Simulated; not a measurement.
# CaY: candidate structures, part 2 of 4

3 trial structures of CaY are relaxed, then compared.

DFT PBE, scalar-relativistic, plane waves, PAW. Earlier steps stand in the parts before.

## (3) Full relaxation (candidate A)


input.yaml reads:

```yaml
crystal:
  lattice:
    - [3.8248743782, 0.0, 0.0]
    - [0.0, 3.8248743782, 0.0]
    - [0.0, 0.0, 5.0133174885]
  atoms:
    - { symbol: Ca, position: [0.5, 0.5, 0.5] }
    - { symbol: "Y", position: [0.0, 0.0, 0.0] }
basis:
  ecutwfc: 420
kpoints:
  mp_grid: { grid: [14, 14, 12] }
hamiltonian:
  xc: pbe
scf:
  occupations: { method: gaussian, width: 0.1 }
output:
  forces: true
  stress: true
  eigenvalues: true
relax:
  adjacent_minimum: "off"
  f_tol: 0.01
  max_steps: 80
  cell: { stress_tol: 0.05 }
```

Started as:

```sh
$ dft run input.yaml --threads 1 --pin off --max-ram 2560MiB --backend cpu --events-out ev --progress --plain --runs-dir out
```

Output:

```text
Warning: RAYON_NUM_THREADS=1 ignored (pool sized by the plan → 1); use --threads N
Engine: dft, aarch64-unknown-linux-gnu
Pseudopotentials: kind: paw
Pseudopotential: Ca, paw, valence charge 10, recommended cutoff 420 eV (normal), Ca.paw
Pseudopotential: Y, paw, valence charge 11, recommended cutoff 420 eV (normal), Y.paw
Functional definition: PBE
  parameter kappa = 0.804
  parameter beta = 0.06672455060314922
  exchange = pbe_x(kappa = kappa, mu = beta*pi^2/3)
  correlation = pbe_c(beta = beta)
Crystal: 2 atoms, lattice volume = 73.343 Å³
Basis set: ecut = 420 eV, 1433 PW (Γ), exchange–correlation on 54×54×72 points (8 copies of the dense FFT grid, shifted against one another)
Bands: 15, of which v1, the nominal top of the filled ones, is band 11 counted from 1 (10 counted from 0)
Symmetry: 16 space group operations
Space group: P4/mmm (ITA 123), of the structure as read, at distance tolerance 4.2e-5 Å
k-points: 252 of 2352
Non-local potential: Ca, projectors of the file, l = 0: 3, l = 1: 2, l = 2: 2
Non-local potential: Y, projectors of the file, l = 0: 3, l = 1: 2, l = 2: 2, l = 3: 1
PAW form: soft (Blöchl's): semilocal exchange-correlation on the pseudo side does not see the compensation charge
PAW one-centre angular grid: Ca, 110 points (default); XC on 64 Gauss nodes
PAW one-centre angular grid: Y, 590 points (default); XC on 64 Gauss nodes
Initial density: superposition of atomic densities (neutral atoms: chi_scale 0, normalization atom), corrected by the library's trained network
Initial wavefunctions: pseudopotential atomic-orbital guess
Functional: x = pbe(κ = 0.804, μ = 0.2195149727645171), c = pbe(β = 0.06672455060314922)
SCF iter   1: F=—  HF=-5665.172588 eV  |F-HF|=—  |Δ(HF+E_count)|=         —  Δρ=1.91e-3  dr2=5.13e-3  ethr=1.77e-3  ⟨swp⟩=6.2  Hψ=23441  notcnv=0
preconditioner: auto → Kerker (q_TF=auto, 2.215 Å⁻¹)  [metal: Δε(μ)=0.000 eV  Ē_g=2.604 eV  σ=0.100 eV  W_gap=0.00  n_scr=14 (ndim 8)  ℏωp=9.7 eV  f_vac=0.000  D(μ)=4.83/eV (n_scr^D=48)]
SCF iter   2: F=—  HF=-5665.172698 eV  |F-HF|=—  |Δ(HF+E_count)|=   1.10e-4  Δρ=9.50e-4  dr2=1.07e-3  ethr=2.44e-5  ⟨swp⟩=1.1  Hψ=5822  notcnv=0
SCF iter   3: F=—  HF=-5665.172801 eV  |F-HF|=—  |Δ(HF+E_count)|=   1.03e-4  Δρ=2.37e-4  dr2=1.03e-4  ethr=5.11e-6  ⟨swp⟩=1.7  Hψ=4999  notcnv=0
SCF iter   4: F=—  HF=-5665.172794 eV  |F-HF|=—  |Δ(HF+E_count)|=   7.49e-6  Δρ=7.43e-5  dr2=6.04e-6  ethr=4.90e-7  ⟨swp⟩=1.7  Hψ=4019  notcnv=0
SCF iter   5: F=—  HF=-5665.172797 eV  |F-HF|=—  |Δ(HF+E_count)|=   2.91e-6  Δρ=1.52e-5  dr2=2.00e-7  ethr=2.88e-8  ⟨swp⟩=1.9  Hψ=4178  notcnv=0
SCF iter   6: F=-5665.172797 eV  HF=-5665.172797 eV  |F-HF|=8.77e-9  |Δ(HF+E_count)|=   6.71e-8  Δρ=3.62e-6  dr2=2.00e-8  ethr=4.76e-10  ⟨swp⟩=4.6  Hψ=13624  notcnv=0
the search or the solves at the SCF's close seem to have found levels that the self-consistency loop had missed (the run counts 1). By its estimate they hold under 1e-12 electrons; where the run keeps them, the occupations were computed again with them
SCF 1 converged in 6 iterations: F = -5665.172797 eV  dr2 = 2.00e-8
relax step   1: F+E_penalty+E_count = -5665.17279692 eV  Δ(F+E_penalty+E_count) = +0.000e0 eV  max|allowed force component| = 8.835e-29 eV/Å  Δτ_max = 0.0000 Å  P = -0.273 GPa  Ω = 73.343 Å³  (6 SCF iters, dr2 threshold 1.00e-7 eV, accepted)
Crystal: 2 atoms, lattice volume = 72.825 Å³
Basis set: ecut = 420 eV, 1417 PW (Γ), exchange–correlation on 54×54×72 points (8 copies of the dense FFT grid, shifted against one another)
Initial density: handed on by an earlier stage of this run
Initial wavefunctions: those handed on with the density
iter 1 solved again at ethr=2.64e-7 eV; its pass at ethr=3.10e-3 eV (dr2=5.55e-5 eV) is discarded
SCF iter   1: F=—  HF=-5665.173646 eV  |F-HF|=—  |Δ(HF+E_count)|=         —  Δρ=1.46e-4  dr2=1.97e-5  ethr=2.64e-7  ⟨swp⟩=3.5  Hψ=29038  notcnv=0
preconditioner: auto → Kerker (q_TF=auto, 2.218 Å⁻¹)  [metal: Δε(μ)=0.001 eV  Ē_g=2.612 eV  σ=0.100 eV  W_gap=0.01  n_scr=14 (ndim 8)  ℏωp=9.7 eV  f_vac=0.000  D(μ)=4.82/eV (n_scr^D=48)]
SCF iter   2: F=—  HF=-5665.173647 eV  |F-HF|=—  |Δ(HF+E_count)|=   7.85e-7  Δρ=9.53e-5  dr2=8.77e-6  ethr=9.37e-8  ⟨swp⟩=1.0  Hψ=3799  notcnv=0
SCF iter   3: F=—  HF=-5665.173646 eV  |F-HF|=—  |Δ(HF+E_count)|=   1.05e-6  Δρ=1.54e-5  dr2=2.86e-7  ethr=4.18e-8  ⟨swp⟩=2.7  Hψ=5737  notcnv=0
SCF iter   4: F=-5665.173646 eV  HF=-5665.173646 eV  |F-HF|=1.29e-9  |Δ(HF+E_count)|=   1.03e-8  Δρ=3.61e-6  dr2=9.49e-9  ethr=9.52e-10  ⟨swp⟩=4.6  Hψ=13219  notcnv=0
SCF 2 converged in 4 iterations: F = -5665.173646 eV  dr2 = 9.49e-9
relax step   2: F+E_penalty+E_count = -5665.17364588 eV  Δ(F+E_penalty+E_count) = -8.490e-4 eV  max|allowed force component| = 1.412e-28 eV/Å  Δτ_max = 0.0000 Å  P = -0.096 GPa  Ω = 72.825 Å³  energy of the carried Pulay correction = +1.458e-5 eV  (4 SCF iters, dr2 threshold 2.00e-7 eV, accepted)
Crystal: 2 atoms, lattice volume = 72.281 Å³
Basis set: ecut = 420 eV, 1401 PW (Γ), exchange–correlation on 54×54×72 points (8 copies of the dense FFT grid, shifted against one another)
iter 1 solved again at ethr=3.75e-7 eV; its pass at ethr=3.10e-3 eV (dr2=7.88e-5 eV) is discarded
SCF iter   1: F=—  HF=-5665.174395 eV  |F-HF|=—  |Δ(HF+E_count)|=         —  Δρ=3.08e-4  dr2=8.03e-5  ethr=3.75e-7  ⟨swp⟩=2.7  Hψ=29207  notcnv=0
preconditioner: auto → Kerker (q_TF=auto, 2.220 Å⁻¹)  [metal: Δε(μ)=0.006 eV  Ē_g=2.624 eV  σ=0.100 eV  W_gap=0.03  n_scr=14 (ndim 8)  ℏωp=9.8 eV  f_vac=0.000  D(μ)=4.82/eV (n_scr^D=48)]
SCF iter   2: F=—  HF=-5665.174396 eV  |F-HF|=—  |Δ(HF+E_count)|=   9.51e-7  Δρ=2.05e-4  dr2=3.92e-5  ethr=3.75e-7  ⟨swp⟩=1.0  Hψ=3780  notcnv=0
SCF iter   3: F=—  HF=-5665.174396 eV  |F-HF|=—  |Δ(HF+E_count)|=   2.81e-7  Δρ=2.85e-5  dr2=7.56e-7  ethr=1.87e-7  ⟨swp⟩=1.9  Hψ=4628  notcnv=0
SCF iter   4: F=-5665.174396 eV  HF=-5665.174396 eV  |F-HF|=4.03e-9  |Δ(HF+E_count)|=   6.75e-8  Δρ=6.61e-6  dr2=2.33e-8  ethr=3.65e-10  ⟨swp⟩=5.2  Hψ=16560  notcnv=0
SCF 3 converged in 4 iterations: F = -5665.174396 eV  dr2 = 2.33e-8
relax step   3: F+E_penalty+E_count = -5665.17439599 eV  Δ(F+E_penalty+E_count) = -7.501e-4 eV  max|allowed force component| = 4.142e-30 eV/Å  Δτ_max = 0.0000 Å  P = +0.096 GPa  Ω = 72.281 Å³  energy of the carried Pulay correction = +2.988e-5 eV  (4 SCF iters, dr2 threshold 7.66e-8 eV, accepted)
Crystal: 2 atoms, lattice volume = 71.594 Å³
iter 1 solved again at ethr=2.48e-6 eV; its pass at ethr=3.10e-3 eV (dr2=5.21e-4 eV) is discarded
SCF iter   1: F=—  HF=-5665.175827 eV  |F-HF|=—  |Δ(HF+E_count)|=         —  Δρ=7.71e-4  dr2=4.92e-4  ethr=2.48e-6  ⟨swp⟩=2.0  Hψ=29460  notcnv=0
preconditioner: auto → Kerker (q_TF=auto, 2.224 Å⁻¹)  [metal: Δε(μ)=0.003 eV  Ē_g=2.640 eV  σ=0.100 eV  W_gap=0.02  n_scr=14 (ndim 8)  ℏωp=9.8 eV  f_vac=0.000  D(μ)=4.85/eV (n_scr^D=48)]
SCF iter   2: F=—  HF=-5665.175836 eV  |F-HF|=—  |Δ(HF+E_count)|=   9.59e-6  Δρ=5.14e-4  dr2=2.38e-4  ethr=2.34e-6  ⟨swp⟩=1.0  Hψ=3780  notcnv=0
SCF iter   3: F=—  HF=-5665.175848 eV  |F-HF|=—  |Δ(HF+E_count)|=   1.19e-5  Δρ=7.66e-5  dr2=5.69e-6  ethr=1.14e-6  ⟨swp⟩=1.2  Hψ=3881  notcnv=0
SCF iter   4: F=—  HF=-5665.175846 eV  |F-HF|=—  |Δ(HF+E_count)|=   1.89e-6  Δρ=1.49e-5  dr2=1.18e-7  ethr=9.52e-10  ⟨swp⟩=3.7  Hψ=15587  notcnv=0
SCF iter   5: F=-5665.175846 eV  HF=-5665.175846 eV  |F-HF|=2.63e-9  |Δ(HF+E_count)|=   3.24e-8  Δρ=3.30e-6  dr2=6.98e-9  ethr=5.64e-10  ⟨swp⟩=2.2  Hψ=13264  notcnv=0
SCF 4 converged in 5 iterations: F = -5665.175846 eV  dr2 = 6.98e-9
relax step   4: F+E_penalty+E_count = -5665.17584639 eV  Δ(F+E_penalty+E_count) = -1.450e-3 eV  max|allowed force component| = 2.958e-31 eV/Å  Δτ_max = 0.0000 Å  P = +0.345 GPa  Ω = 71.594 Å³  energy of the carried Pulay correction = +4.910e-5 eV  (5 SCF iters, dr2 threshold 2.00e-7 eV, accepted)
Crystal: 2 atoms, lattice volume = 69.894 Å³
Basis set: ecut = 420 eV, 1385 PW (Γ), exchange–correlation on 54×54×72 points (8 copies of the dense FFT grid, shifted against one another)
iter 1 solved again at ethr=3.60e-5 eV; its pass at ethr=3.10e-3 eV (dr2=7.56e-3 eV) is discarded
SCF iter   1: F=—  HF=-5665.179533 eV  |F-HF|=—  |Δ(HF+E_count)|=         —  Δρ=3.04e-3  dr2=7.63e-3  ethr=3.60e-5  ⟨swp⟩=1.9  Hψ=29158  notcnv=0
preconditioner: auto → Kerker (q_TF=auto, 2.233 Å⁻¹)  [metal: Δε(μ)=0.006 eV  Ē_g=2.683 eV  σ=0.100 eV  W_gap=0.04  n_scr=14 (ndim 8)  ℏωp=9.9 eV  f_vac=0.000  D(μ)=4.81/eV (n_scr^D=48)]
SCF iter   2: F=—  HF=-5665.179640 eV  |F-HF|=—  |Δ(HF+E_count)|=   1.07e-4  Δρ=2.01e-3  dr2=3.60e-3  ethr=3.60e-5  ⟨swp⟩=1.0  Hψ=3780  notcnv=0
SCF iter   3: F=—  HF=-5665.179817 eV  |F-HF|=—  |Δ(HF+E_count)|=   1.77e-4  Δρ=2.95e-4  dr2=7.53e-5  ethr=1.72e-5  ⟨swp⟩=1.4  Hψ=4100  notcnv=0
SCF iter   4: F=—  HF=-5665.179813 eV  |F-HF|=—  |Δ(HF+E_count)|=   4.78e-6  Δρ=5.46e-5  dr2=1.25e-6  ethr=3.59e-7  ⟨swp⟩=2.3  Hψ=6089  notcnv=0
SCF iter   5: F=-5665.179813 eV  HF=-5665.179813 eV  |F-HF|=3.40e-8  |Δ(HF+E_count)|=   4.64e-7  Δρ=9.12e-6  dr2=4.15e-8  ethr=9.52e-10  ⟨swp⟩=5.4  Hψ=17388  notcnv=0
SCF 5 converged in 5 iterations: F = -5665.179813 eV  dr2 = 4.15e-8
relax step   5: F+E_penalty+E_count = -5665.17981303 eV  Δ(F+E_penalty+E_count) = -3.967e-3 eV  max|allowed force component| = 1.578e-30 eV/Å  Δτ_max = 0.0000 Å  P = +0.985 GPa  Ω = 69.894 Å³  energy of the carried Pulay correction = +9.683e-5 eV  (5 SCF iters, dr2 threshold 2.00e-7 eV, accepted)
Crystal: 2 atoms, lattice volume = 72.257 Å³
Basis set: ecut = 420 eV, 1403 PW (Γ), exchange–correlation on 54×54×72 points (8 copies of the dense FFT grid, shifted against one another)
iter 1 solved again at ethr=7.15e-6 eV; its pass at ethr=3.10e-3 eV (dr2=1.50e-3 eV) is discarded
SCF iter   1: F=—  HF=-5665.190105 eV  |F-HF|=—  |Δ(HF+E_count)|=         —  Δρ=1.10e-3  dr2=1.49e-3  ethr=7.15e-6  ⟨swp⟩=1.5  Hψ=29448  notcnv=0
preconditioner: auto → Kerker (q_TF=auto, 2.220 Å⁻¹)  [metal: Δε(μ)=0.001 eV  Ē_g=2.641 eV  σ=0.100 eV  W_gap=0.00  n_scr=14 (ndim 8)  ℏωp=9.8 eV  f_vac=0.000  D(μ)=4.89/eV (n_scr^D=50)]
SCF iter   2: F=—  HF=-5665.190015 eV  |F-HF|=—  |Δ(HF+E_count)|=   9.07e-5  Δρ=7.32e-4  dr2=5.69e-4  ethr=7.10e-6  ⟨swp⟩=1.2  Hψ=3841  notcnv=0
SCF iter   3: F=—  HF=-5665.189999 eV  |F-HF|=—  |Δ(HF+E_count)|=   1.53e-5  Δρ=1.58e-4  dr2=2.81e-5  ethr=2.71e-6  ⟨swp⟩=1.5  Hψ=4005  notcnv=0
SCF iter   4: F=—  HF=-5665.190011 eV  |F-HF|=—  |Δ(HF+E_count)|=   1.21e-5  Δρ=3.44e-5  dr2=6.78e-7  ethr=1.34e-7  ⟨swp⟩=2.1  Hψ=5021  notcnv=0
SCF iter   5: F=-5665.190012 eV  HF=-5665.190012 eV  |F-HF|=1.14e-8  |Δ(HF+E_count)|=   1.94e-7  Δρ=6.83e-6  dr2=2.48e-8  ethr=9.52e-10  ⟨swp⟩=5.2  Hψ=17197  notcnv=0
SCF 6 converged in 5 iterations: F = -5665.190012 eV  dr2 = 2.48e-8
relax step   6: F+E_penalty+E_count = -5665.19001159 eV  Δ(F+E_penalty+E_count) = -1.020e-2 eV  max|allowed force component| = 7.593e-30 eV/Å  Δτ_max = 0.0000 Å  P = +0.069 GPa  Ω = 72.257 Å³  energy of the carried Pulay correction = +2.736e-5 eV  (5 SCF iters, dr2 threshold 2.00e-7 eV, accepted)
Crystal: 2 atoms, lattice volume = 72.327 Å³
Basis set: ecut = 420 eV, 1411 PW (Γ), exchange–correlation on 54×54×72 points (8 copies of the dense FFT grid, shifted against one another)
iter 1 solved again at ethr=1.48e-6 eV; its pass at ethr=3.10e-3 eV (dr2=3.11e-4 eV) is discarded
SCF iter   1: F=—  HF=-5665.190552 eV  |F-HF|=—  |Δ(HF+E_count)|=         —  Δρ=5.59e-4  dr2=3.37e-4  ethr=1.48e-6  ⟨swp⟩=2.6  Hψ=28536  notcnv=0
preconditioner: auto → Kerker (q_TF=auto, 2.220 Å⁻¹)  [metal: Δε(μ)=0.005 eV  Ē_g=2.643 eV  σ=0.100 eV  W_gap=0.03  n_scr=14 (ndim 8)  ℏωp=9.8 eV  f_vac=0.000  D(μ)=4.67/eV (n_scr^D=46)]
SCF iter   2: F=—  HF=-5665.190557 eV  |F-HF|=—  |Δ(HF+E_count)|=   5.07e-6  Δρ=3.77e-4  dr2=1.46e-4  ethr=1.48e-6  ⟨swp⟩=1.0  Hψ=3780  notcnv=0
SCF iter   3: F=—  HF=-5665.190567 eV  |F-HF|=—  |Δ(HF+E_count)|=   1.07e-5  Δρ=6.56e-5  dr2=4.55e-6  ethr=6.96e-7  ⟨swp⟩=1.5  Hψ=3941  notcnv=0
SCF iter   4: F=—  HF=-5665.190602 eV  |F-HF|=—  |Δ(HF+E_count)|=   3.41e-5  Δρ=1.66e-5  dr2=1.34e-7  ethr=2.17e-8  ⟨swp⟩=2.2  Hψ=5753  notcnv=0
SCF iter   5: F=-5665.190602 eV  HF=-5665.190602 eV  |F-HF|=1.83e-9  |Δ(HF+E_count)|=   2.45e-8  Δρ=2.64e-6  dr2=3.96e-9  ethr=5.44e-10  ⟨swp⟩=4.2  Hψ=11417  notcnv=0
SCF 7 converged in 5 iterations: F = -5665.190602 eV  dr2 = 3.96e-9
relax step   7: F+E_penalty+E_count = -5665.19060153 eV  Δ(F+E_penalty+E_count) = -5.899e-4 eV  max|allowed force component| = 1.578e-30 eV/Å  Δτ_max = 0.0000 Å  P = +0.027 GPa  Ω = 72.327 Å³  energy of the carried Pulay correction = +2.490e-5 eV  (5 SCF iters, dr2 threshold 1.14e-7 eV, accepted)
Basis set: ecut = 420 eV, 1411 PW (Γ), exchange–correlation on 50×50×80 points (8 copies of the dense FFT grid, shifted against one another)
Initial wavefunctions: pseudopotential atomic-orbital guess (no wavefunctions were taken with the density)
iter 1 solved again at ethr=3.79e-6 eV; its pass at ethr=3.10e-3 eV (dr2=7.97e-4 eV) is discarded
SCF iter   1: F=—  HF=-5665.190650 eV  |F-HF|=—  |Δ(HF+E_count)|=         —  Δρ=5.23e-5  dr2=1.88e-7  ethr=3.79e-6  ⟨swp⟩=2.0  Hψ=30635  notcnv=0
eigensolver tolerance schedule: the retry pair's looser diagonalisation over-reported the residual by 4246.44 of it (diagonalisation noise at an unbounded share of the residual, at the tolerance the schedule requests for it); recorded, not acted on — ethr = c·dr2/N_el stays at c = 1.0e-1
preconditioner: auto → Kerker (q_TF=auto, 2.220 Å⁻¹)  [metal: Δε(μ)=0.001 eV  Ē_g=2.643 eV  σ=0.100 eV  W_gap=0.00  n_scr=14 (ndim 8)  ℏωp=9.8 eV  f_vac=0.000  D(μ)=4.67/eV (n_scr^D=46)]
SCF iter   2: F=—  HF=-5665.190661 eV  |F-HF|=—  |Δ(HF+E_count)|=   1.19e-5  Δρ=2.72e-5  dr2=5.08e-8  ethr=8.93e-10  ⟨swp⟩=2.9  Hψ=6735  notcnv=0
SCF iter   3: F=—  HF=-5665.190662 eV  |F-HF|=—  |Δ(HF+E_count)|=   4.68e-7  Δρ=1.47e-6  dr2=7.36e-10  ethr=2.42e-10  ⟨swp⟩=2.0  Hψ=6081  notcnv=0
SCF iter   4: F=—  HF=-5665.190662 eV  |F-HF|=—  |Δ(HF+E_count)|=  2.67e-10  Δρ=4.54e-7  dr2=1.45e-10  ethr=3.50e-12  ⟨swp⟩=2.1  Hψ=6104  notcnv=0
SCF iter   5: F=-5665.190662 eV  HF=-5665.190662 eV  |F-HF|=1.82e-12  |Δ(HF+E_count)|=  2.36e-11  Δρ=7.80e-8  dr2=5.31e-12  ethr=1.00e-12  ⟨swp⟩=3.9  Hψ=16756  notcnv=0
SCF 8 converged in 5 iterations: F = -5665.190662 eV  dr2 = 5.31e-12
relax step   8: F+E_penalty+E_count = -5665.19066188 eV  Δ(F+E_penalty+E_count) = -6.035e-5 eV  max|allowed force component| = 6.409e-30 eV/Å  Δτ_max = 0.0000 Å  P = +0.029 GPa  Ω = 72.327 Å³  stress off target by 2.96e-2 GPa  SCF on the basis re-selected at this cell (its energy is not comparable with the rows above)  (5 SCF iters)
basis re-selected at this cell: Δ(F+E_penalty+E_count) = -6.035e-5 eV, ΔP = +0.003 GPa vs the last step (what re-selecting the basis moved, of the pressure what is left beyond the Pulay correction that the steps carried, after the strain that the cell walked since its last selection, with what the two solves' SCF thresholds leave and, on support functions, any second-order correction that the steps lacked; it is no measure of the basis error at this ecutwfc). The dense FFT grid was sized anew with the basis: this SCF ran on 25×25×40 points, the steps before it on 27×27×36, so part of this shift can come from that change (see relax.cell in the input reference). This SCF's stress stands 2.96e-2 GPa from its target on what of the cell is left free (relax.cell.stress_tol is 5.00e-2 GPa) and its largest allowed force component is 6.41e-30 eV/Å (relax.f_tol is 1.00e-2 eV/Å): within both
SCF converged after 5 iterations
Free energy (F): -5665.190662 eV
Harris-Foulkes:  -5665.190662 eV  (|F-HF|=1.82e-12)
Internal energy: -5665.167291 eV  (E = F + TS)
E sigma→0 (E₀):  -5665.178976 eV
Entropy (-TS):   -0.023371 eV (-11.686 meV/atom)
Fermi energy:    7.198712 eV
--- Per-component energies (eV) ---
  E_band       = -296.495892
  E_kinetic    = 580.342647
  E_local      = -1453.535886  (includes V_loc(G=0)·N_el)
  E_nonlocal   = 114.034119
  E_hartree    = 474.092904
  E_xc         = -308.684727
  E_vxc        = -367.726684  (∫ρ·V_xc dr)
  E_paw        = -3683.657374  (= ΣΔE_a)
  E_vpaw       = -117.795887  (= ΣTr[D̂ρ^β])
  E_aug_tail   = -0.000003  (compensation charges beyond the density's cutoff)
  E_ewald      = -1387.758970
  E_smearing   = -0.023371  (= −TS)
  E_closure    = -0.000000  (closes the sum)
  Σ components = -5665.190662   (vs F -5665.190662, Δ=0.00e0)
--- Forces (eV/Å), atoms counted from 1 ---
  atom   1  Ca     0.00000000     0.00000000     0.00000000
  atom   2  Y     -0.00000000    -0.00000000     0.00000000
  max |Σ_I F_I| component: 1.24e-29 eV/Å
--- Stress (GPa, compression-positive) ---
        0.029633       0.000000       0.000000
        0.000000       0.029633       0.000000
        0.000000       0.000000       0.029150
  P = ⅓ Tr σ = 0.0295 GPa (0.295 kbar)
--- Band table (eV; the first three rows and the last of 252) ---
  k-point 0: bands = ["-35.9308", "-34.1187", "-15.9453", "-15.7658", "-15.7658", "-15.0838", "-15.0677", "-15.0677", "2.7948", "5.9488", "6.9547", "8.1031", "9.2922", "9.4854", "9.4854"]
  k-point 1: bands = ["-35.9308", "-34.1187", "-15.9441", "-15.7657", "-15.7657", "-15.0855", "-15.0679", "-15.0679", "2.8373", "5.8956", "6.9697", "8.0821", "9.2561", "9.5064", "9.5064"]
  k-point 2: bands = ["-35.9308", "-34.1187", "-15.9407", "-15.7652", "-15.7652", "-15.0902", "-15.0684", "-15.0684", "2.9633", "5.7298", "7.0127", "8.0516", "9.1571", "9.5684", "9.5684"]
  k-point 251: bands = ["-35.8919", "-34.0922", "-16.0042", "-16.0042", "-15.8666", "-15.2192", "-15.2192", "-15.0714", "6.3220", "7.3285", "7.3285", "7.3962", "8.3440", "8.3440", "9.3259"]
--- Relaxed structure (7 steps of the walk, 7 accepted, 1 SCFs on fresh bases) ---
  F+E_penalty+E_count = -5665.19066188 eV   max|allowed force component| = 6.409e-30 eV/Å   (the final SCF, on the basis selected at the relaxed cell)
  cell:  # Å, volume = 72.3269 Å³
    - [3.607523438968359, -2.9917139238526783e-33, 0.0]
    - [-2.9917139238526783e-33, 3.6075234389683586, 0.0]
    - [0.0, 0.0, 5.5575282391387475]
  atoms:
    - { symbol: Ca, position: [0.5, 0.49999999999999994, 0.49999999999999994] }
    - { symbol: Y, position: [2.7733357943149823e-35, -1.7702143367967973e-36, 0.0] }
```

Run time: 1.9 min. Hardware: 1 thread of Arm Neoverse V1, shared host; peak memory 0.53 GiB.

Relaxation path:

| step | energy from step 1 (eV/cell) | largest force component (eV/Å) | pressure (GPa) | volume (Å³) |
| --- | --- | --- | --- | --- |
| 1 | 0.0000 | 0.0000 | -0.27 | 73.34 |
| 2 | -0.0008 | 0.0000 | -0.10 | 72.83 |
| 3 | -0.0016 | 0.0000 | 0.10 | 72.28 |
| 4 | -0.0030 | 0.0000 | 0.35 | 71.59 |
| 5 | -0.0070 | 0.0000 | 0.98 | 69.89 |
| 6 | -0.0172 | 0.0000 | 0.07 | 72.26 |
| 7 | -0.0178 | 0.0000 | 0.03 | 72.33 |
| 8 | -0.0179 | 0.0000 | 0.03 | 72.33 |

Step 1 is the start. Step 8 repeats the geometry before it on a plane-wave basis chosen anew for that cell, so its energy need not be comparable with the rows above.

|  | before | after | change |
| --- | --- | --- | --- |
| a (Å) | 3.825 | 3.608 | -5.7 % |
| b (Å) | 3.825 | 3.608 | -5.7 % |
| c (Å) | 5.013 | 5.558 | +10.9 % |
| volume (Å³/atom) | 36.67 | 36.16 | -1.4 % |
| shortest distance (Å) | 3.688 | 3.608 | -2.2 % |
| space group (0.01 Å) | P4/mmm | P4/mmm | same |

Forces and stress were held to the start's 16 operations: a distortion of lower symmetry was not tested.

## (4) Candidate B: BeAu type (P2_13, No. 198)

It takes space group P2_13 (No. 198, cubic). Conventional cell: a = 6.564 Å, b = 6.564 Å, c = 6.564 Å, α = 90.00°, β = 90.00°, γ = 90.00°. Ca (site symmetry 3) has 7 Y at 3.48 to 3.56 Å as nearest neighbours. Around Y (site symmetry 3) lie 7 Ca at 3.48 to 3.56 Å.

```
CELL_PARAMETERS angstrom
6.56354 0.00000 0.00000
0.00000 6.56354 0.00000
0.00000 0.00000 6.56354
ATOMIC_POSITIONS crystal
Ca 0.84400 0.84400 0.84400
Ca 0.65600 0.15600 0.34400
Ca 0.34400 0.65600 0.15600
Ca 0.15600 0.34400 0.65600
Y 0.15000 0.15000 0.15000
Y 0.35000 0.85000 0.65000
Y 0.65000 0.35000 0.85000
Y 0.85000 0.65000 0.35000
```

## (5) A first look at the start (candidate B)

input.yaml reads:

```yaml
crystal:
  lattice:
    - [6.5635398308, 0.0, 0.0]
    - [0.0, 6.5635398308, 0.0]
    - [0.0, 0.0, 6.5635398308]
  atoms:
    - { symbol: Ca, position: [0.844, 0.844, 0.844] }
    - { symbol: Ca, position: [0.656, 0.156, 0.344] }
    - { symbol: Ca, position: [0.344, 0.656, 0.156] }
    - { symbol: Ca, position: [0.156, 0.344, 0.656] }
    - { symbol: "Y", position: [0.15, 0.15, 0.15] }
    - { symbol: "Y", position: [0.35, 0.85, 0.65] }
    - { symbol: "Y", position: [0.65, 0.35, 0.85] }
    - { symbol: "Y", position: [0.85, 0.65, 0.35] }
basis:
  ecutwfc: 420
kpoints:
  mp_grid: { grid: [4, 4, 4] }
hamiltonian:
  xc: pbe
scf:
  occupations: { method: gaussian, width: 0.1 }
  lower_state_search: "off"
output:
  forces: true
  stress: true
  eigenvalues: true
```

Started as:

```sh
$ dft run input.yaml --threads 1 --pin off --max-ram 2560MiB --backend cpu --events-out ev --progress --plain --runs-dir out
```

Output, shortened:

```text
[...]
SCF converged after 6 iterations
Free energy (F): -22659.910899 eV
[...]
E sigma→0 (E₀):  -22659.856239 eV
Entropy (-TS):   -0.109318 eV (-13.665 meV/atom)
Fermi energy:    7.337276 eV
[...]
--- Forces (eV/Å), atoms counted from 1 ---
  atom   1  Ca     0.07116166     0.07116166     0.07116166
  atom   2  Ca    -0.07116166    -0.07116166     0.07116166
  atom   3  Ca     0.07116166    -0.07116166    -0.07116166
[...]
  atom   5  Y     -0.01371990    -0.01371990    -0.01371990
  atom   6  Y      0.01371990     0.01371990    -0.01371990
  atom   7  Y     -0.01371990     0.01371990     0.01371990
  atom   8  Y      0.01371990    -0.01371990     0.01371990
[...]
--- Stress (GPa, compression-positive) ---
        0.973207       0.000000       0.000000
        0.000000       0.973207       0.000000
        0.000000       0.000000       0.973207
  P = ⅓ Tr σ = 0.9732 GPa (9.732 kbar)
--- Band table (eV; the first three rows and the last of 11) ---
[...]
```

Run time: 12 s. Hardware: 1 thread of Arm Neoverse V1, shared host; peak memory 0.44 GiB.

From the probe: pressure 1.0 GPa, largest force 0.12 eV/Å, gap on this mesh none (metal). By this gap the next run takes a mesh of 6×6×6.

[end of part 2 of 4]
